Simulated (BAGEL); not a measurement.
# CH4BBrO (SMILES CB(O)Br): HF/cc-pVDZ (density fitting with qzvpp-jkfit)

What is the vertical ionisation energy of CH4BBrO at HF/cc-pVDZ (density fitting with qzvpp-jkfit)? 

Program for the calculation: BAGEL 1.2.2.

4 further runs of the same task are left out: 3 that didn't finish, 1 set aside as unsound or not needed.

## Step 1: Starting point

The species is CH4BBrO (8 atoms), meant as a singlet with charge 0. SMILES: `CB(O)Br`. Geometry: relaxed at PBE0-D4/def2-TZVP. This is one conformer, not always the lowest.

Bond lengths: C1–B2 1.554 Å, B2–O3 1.344 Å, B2–Br4 1.955 Å, C1–H5 1.091 Å, C1–H6 1.094 Å, C1–H7 1.094 Å, O3–H8 0.962 Å. Angles: C1–B2–O3 122.1°, C1–B2–Br4 119.9°, O3–B2–Br4 118.1°, B2–C1–H5 111.8°, B2–C1–H6 110.5°, B2–C1–H7 110.5°, B2–O3–H8 113.9°, H5–C1–H6 108.9°, H5–C1–H7 108.9°, H6–C1–H7 106.0°.

## Step 2: The energy at HF/cc-pVDZ (density fitting with qzvpp-jkfit)

Contents of calc.json:

```json
{ "bagel" : [

{
  "title" : "molecule",
  "basis" : "cc-pvdz.json",
  "df_basis" : "qzvpp-jkfit",
  "angstrom" : true,
  "geometry" : [
    { "atom" : "C", "xyz" : [      -0.157500,       1.030000,      -0.016200 ] },
    { "atom" : "B", "xyz" : [       0.058600,      -0.507900,      -0.065800 ] },
    { "atom" : "O", "xyz" : [       0.692300,      -1.171800,       0.916700 ] },
    { "atom" : "Br", "xyz" : [      -0.601000,      -1.534600,      -1.593500 ] },
    { "atom" : "H", "xyz" : [       0.258300,       1.468600,       0.892300 ] },
    { "atom" : "H", "xyz" : [       0.304000,       1.509100,      -0.884400 ] },
    { "atom" : "H", "xyz" : [      -1.223400,       1.268900,      -0.070100 ] },
    { "atom" : "H", "xyz" : [       0.760700,      -2.119300,       0.765200 ] }
  ]
},

{
  "title" : "hf"
},

{
  "title" : "print",
  "file" : "orbitals.molden",
  "orbitals" : true
}

]}
```

The basis set cc-pVDZ is read from a file made from the Basis Set Exchange's data (not shown).

On the command line:

```
BAGEL_NUM_THREADS=1 BAGEL calc.json > calc.out
```

The log of the run:

```text
* using 1 threads per process

  ===============================================================
  ===============================================================

  *** Geometry ***

  { "atom" : "C", "xyz" : [     -0.297632,      1.946418,     -0.030614 ] },
  { "atom" : "B", "xyz" : [      0.110738,     -0.959792,     -0.124344 ] },
  { "atom" : "O", "xyz" : [      1.308257,     -2.214381,      1.732312 ] },
  { "atom" : "Br", "xyz" : [     -1.135725,     -2.899974,     -3.011279 ] },
  { "atom" : "H", "xyz" : [      0.488116,      2.775252,      1.686203 ] },
  { "atom" : "H", "xyz" : [      0.574477,      2.851786,     -1.671274 ] },
  { "atom" : "H", "xyz" : [     -2.311891,      2.397873,     -0.132470 ] },
  { "atom" : "H", "xyz" : [      1.437515,     -4.004897,      1.446018 ] },

  Number of auxiliary basis functions:      565

  Since a DF basis is specified, we compute 2- and 3-index integrals:
    o Being stored without compression. Storage requirement is 0.036 GB

  Number of basis functions:       89
  Number of electrons      :       58

    * METHOD: MOLECULE                             0.39

  *** RHF ***

  === Nuclear Repulsion ===
   219.0955069581

      * DIIS with orbital gradients will be used.

  === RHF iteration (cc-pvdz.json) ===
      0      -2712.04039767          0.01543418           0.12
      1      -2712.18875264          0.00939915           0.11
      2      -2712.24888017          0.00150846           0.11
      3      -2712.25077597          0.00052908           0.11
      4      -2712.25097235          0.00008504           0.11
      5      -2712.25097978          0.00002146           0.12
      6      -2712.25098039          0.00000843           0.12
      7      -2712.25098049          0.00000253           0.11
      8      -2712.25098050          0.00000084           0.12
      9      -2712.25098050          0.00000024           0.11
     10      -2712.25098050          0.00000007           0.12
     11      -2712.25098050          0.00000003           0.12
     12      -2712.25098051          0.00000001           0.12
    * SCF iteration converged.

    * Permanent dipole moment:
           (   -0.165405,     0.006606,    -0.304848) a.u.

    * METHOD: HF                                   1.95

    * METHOD: PRINT                                0.03

  ===============================================================
```

Wall time 2.5 s (1 thread of Arm Neoverse V1, shared host); peak memory 0.15 GiB.

## Step 3: The doublet cation

Contents of input.json:

```json
{ "bagel": [

{
  "title": "molecule",
  "basis": "cc-pvdz.json",
  "df_basis": "qzvpp-jkfit",
  "angstrom": "true",
  "geometry": [
    { "atom": "C", "xyz": [   -0.157500,    1.030000,   -0.016200 ] },
    { "atom": "B", "xyz": [    0.058600,   -0.507900,   -0.065800 ] },
    { "atom": "O", "xyz": [    0.692300,   -1.171800,    0.916700 ] },
    { "atom": "Br", "xyz": [   -0.601000,   -1.534600,   -1.593500 ] },
    { "atom": "H", "xyz": [    0.258300,    1.468600,    0.892300 ] },
    { "atom": "H", "xyz": [    0.304000,    1.509100,   -0.884400 ] },
    { "atom": "H", "xyz": [   -1.223400,    1.268900,   -0.070100 ] },
    { "atom": "H", "xyz": [    0.760700,   -2.119300,    0.765200 ] }
  ]
},
{ "title": "uhf", "charge": 1, "nopen": 1 },
{ "title": "print", "file": "orbitals.molden", "orbitals": "true" }

]}
```

The basis set cc-pVDZ is read from a file made from the Basis Set Exchange's data (not shown).

On the command line:

```
BAGEL_NUM_THREADS=1 BAGEL input.json > input.out
```

The log of the run:

```text
* using 1 threads per process

  ===============================================================
  ===============================================================

  *** Geometry ***

  { "atom" : "C", "xyz" : [     -0.297632,      1.946418,     -0.030614 ] },
  { "atom" : "B", "xyz" : [      0.110738,     -0.959792,     -0.124344 ] },
  { "atom" : "O", "xyz" : [      1.308257,     -2.214381,      1.732312 ] },
  { "atom" : "Br", "xyz" : [     -1.135725,     -2.899974,     -3.011279 ] },
  { "atom" : "H", "xyz" : [      0.488116,      2.775252,      1.686203 ] },
  { "atom" : "H", "xyz" : [      0.574477,      2.851786,     -1.671274 ] },
  { "atom" : "H", "xyz" : [     -2.311891,      2.397873,     -0.132470 ] },
  { "atom" : "H", "xyz" : [      1.437515,     -4.004897,      1.446018 ] },

  Number of auxiliary basis functions:      565

  Since a DF basis is specified, we compute 2- and 3-index integrals:
    o Being stored without compression. Storage requirement is 0.036 GB

  Number of basis functions:       89
  Number of electrons      :       58

    * METHOD: MOLECULE                             0.38

  *** Open-shell HF ***

  === Nuclear Repulsion ===
   219.0955069581

      * DIIS with orbital gradients will be used.

  === UHF iteration (cc-pvdz.json) ===
      0      -2711.63898513          0.03221374           0.22
      1      -2711.79486634          0.02232463           0.22
      2      -2711.84708421          0.01378334           0.22
      3      -2711.88291581          0.00149209           0.22
      4      -2711.88389349          0.00061798           0.22
      5      -2711.88414577          0.00026942           0.21
      6      -2711.88427661          0.00018469           0.21
      7      -2711.88436196          0.00013314           0.21
      8      -2711.88442513          0.00007676           0.21
      9      -2711.88444680          0.00002384           0.22
     10      -2711.88444807          0.00000935           0.21
     11      -2711.88444822          0.00000489           0.22
     12      -2711.88444827          0.00000175           0.23
     13      -2711.88444828          0.00000078           0.21
     14      -2711.88444828          0.00000039           0.22
     15      -2711.88444828          0.00000025           0.22
     16      -2711.88444829          0.00000014           0.22
     17      -2711.88444829          0.00000009           0.22
     18      -2711.88444829          0.00000005           0.22
     19      -2711.88444829          0.00000003           0.21
     20      -2711.88444829          0.00000003           0.22
     21      -2711.88444829          0.00000002           0.22
     22      -2711.88444829          0.00000002           0.22
     23      -2711.88444829          0.00000002           0.22
     24      -2711.88444829          0.00000002           0.23
     25      -2711.88444829          0.00000001           0.22
     26      -2711.88444829          0.00000001           0.22
    * SCF iteration converged.

    * S^2 (UHF) is 0.7573

    * Permanent dipole moment:
           (    0.106051,     0.367357,     0.305747) a.u.

    * METHOD: UHF                                  6.23

    * METHOD: PRINT                                0.02

  ===============================================================
```

Run time: 6.9 s. Hardware: 1 thread of Arm Neoverse V1, shared host; peak memory 0.15 GiB.

## Step 4: Summary of results

At HF/cc-pVDZ (density fitting with qzvpp-jkfit):

| quantity | value |
| --- | --- |
| singlet CH4BBrO: total energy | -2712.25098 Eh |
| singlet CH4BBrO: dipole moment | 0.88 D |
| singlet CH4BBrO: HOMO energy | -11.20 eV |
| singlet CH4BBrO: LUMO energy | 4.05 eV |
| singlet CH4BBrO: HOMO–LUMO gap | 15.24 eV |
| doublet cation: total energy | -2711.88445 Eh |
| doublet cation: ⟨S²⟩ | 0.757 |
| vertical ionisation energy (to the doublet cation) | 9.974 eV |

In words: Removing an electron at fixed nuclei costs 9.97 eV (962 kJ/mol). The negative HOMO energy of the first species, 11.20 eV, lies 1.22 eV above that difference.
